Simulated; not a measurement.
**Cd2Se3S: from a guess to a relaxed structure**

Where does this trial cell of Cd2Se3S go when cell and atoms are let free?

Program: an electronic-structure code. Level of theory: DFT PBE, scalar-relativistic, plane waves, PAW. These are calculated values, not measurements.

## 1. The structure to begin with

The structure is hexagonal, space group P6/mmm (No. 191). Conventional cell: a = 6.664 Å, b = 6.664 Å, c = 3.817 Å, α = 90.00°, β = 90.00°, γ = 120.00°. Around Cd (site symmetry -6m2) lie 6 Se at 2.71 Å and 5 Cd at 3.82 to 3.85 Å and 3 S at 3.85 Å. Se (site symmetry mmm) is surrounded by 4 Cd at 2.71 Å. Around S (site symmetry 6/mmm) lie 2 S at 3.82 Å and 12 Se at 3.84 Å and 6 Cd at 3.85 Å.

Coordinates:

```
CELL_PARAMETERS angstrom
6.66375 0.00000 0.00000
-3.33188 5.77098 0.00000
0.00000 0.00000 3.81741
ATOMIC_POSITIONS crystal
Cd 0.33333 0.66667 0.00000
Cd 0.66667 0.33333 0.00000
Se 0.50000 0.00000 0.50000
Se 0.50000 0.50000 0.50000
Se 0.00000 0.50000 0.50000
S 0.00000 0.00000 0.00000
```

Recipe of the guess: species swapped into a database cell of LaB2Rh3 (P6/mmm, No. 191), with S on the La sites, Cd on the B sites and Se on the Rh sites. Its size is a rough estimate.

## 2. Probe: one point on a coarse mesh

The input, input.yaml:

```yaml
crystal:
  lattice:
    - [6.66375325, 0.0, 0.0]
    - [-3.33187663, 5.7709796, 0.0]
    - [0.0, 0.0, 3.81740735]
  atoms:
    - { symbol: Cd, position: [0.33333333, 0.66666667, 0.0] }
    - { symbol: Cd, position: [0.66666667, 0.33333333, 0.0] }
    - { symbol: Se, position: [0.5, 0.0, 0.5] }
    - { symbol: Se, position: [0.5, 0.5, 0.5] }
    - { symbol: Se, position: [0.0, 0.5, 0.5] }
    - { symbol: S, position: [0.0, 0.0, 0.0] }
basis:
  ecutwfc: 420
kpoints:
  mp_grid: { grid: [3, 3, 4] }
hamiltonian:
  xc: pbe
scf:
  occupations: { method: gaussian, width: 0.1 }
  lower_state_search: "off"
output:
  forces: true
  stress: true
  eigenvalues: true
```

Launch:

```console
$ dft run input.yaml --threads 1 --pin off --max-ram 2560MiB --backend cpu --events-out ev --progress --plain --runs-dir out
```

The log of the run (excerpt; [...] marks lines left out):

```text
Warning: RAYON_NUM_THREADS=1 ignored (pool sized by the plan → 1); use --threads N
[...]
Pseudopotentials: kind: paw
Pseudopotential: Cd, paw, valence charge 20, recommended cutoff 420 eV (normal), Cd.paw
Pseudopotential: Se, paw, valence charge 16, recommended cutoff 420 eV (normal), Se.paw
Pseudopotential: S, paw, valence charge 6, recommended cutoff 420 eV (normal), S.paw
Functional definition: PBE
[...]
Crystal: 6 atoms, lattice volume = 146.804 Å³
Basis set: ecut = 420 eV, 2785 PW (Γ), exchange–correlation on 90×90×54 points (8 copies of the dense FFT grid, shifted against one another)
Bands: 57, of which v1, the nominal top of the filled ones, is band 47 counted from 1 (46 counted from 0)
Symmetry: 24 space group operations
[...]
SCF converged after 9 iterations
Free energy (F): -33815.388806 eV
[...]
E sigma→0 (E₀):  -33815.355159 eV
Entropy (-TS):   -0.067294 eV (-11.216 meV/atom)
Fermi energy:    8.172338 eV
[...]
--- Forces (eV/Å), atoms counted from 1 ---
  atom   1  Cd    -0.00000000     0.00000000    -0.00000000
  atom   2  Cd     0.00000000    -0.00000000     0.00000000
  atom   3  Se    -0.00000000    -0.00000000     0.00000000
  atom   4  Se    -0.00000000    -0.00000000     0.00000000
  atom   5  Se    -0.00000000    -0.00000000     0.00000000
  atom   6  S      0.00000000     0.00000000     0.00000000
[...]
--- Stress (GPa, compression-positive) ---
        2.437427       0.000000       0.000000
        0.000000       2.437427      -0.000000
        0.000000      -0.000000       7.483631
  P = ⅓ Tr σ = 4.1195 GPa (41.195 kbar)
--- Band table (eV; the first three rows and the last of 9) ---
[...]
```

Wall time 5.8 s (1 thread of Arm Neoverse V1, shared host); peak memory 0.41 GiB.

The probe gives pressure 4.1 GPa, largest force 0.00 eV/Å, gap on this mesh none (metal). A cheap, loose relaxation comes first.

(Part 1 of 4 ends here.)
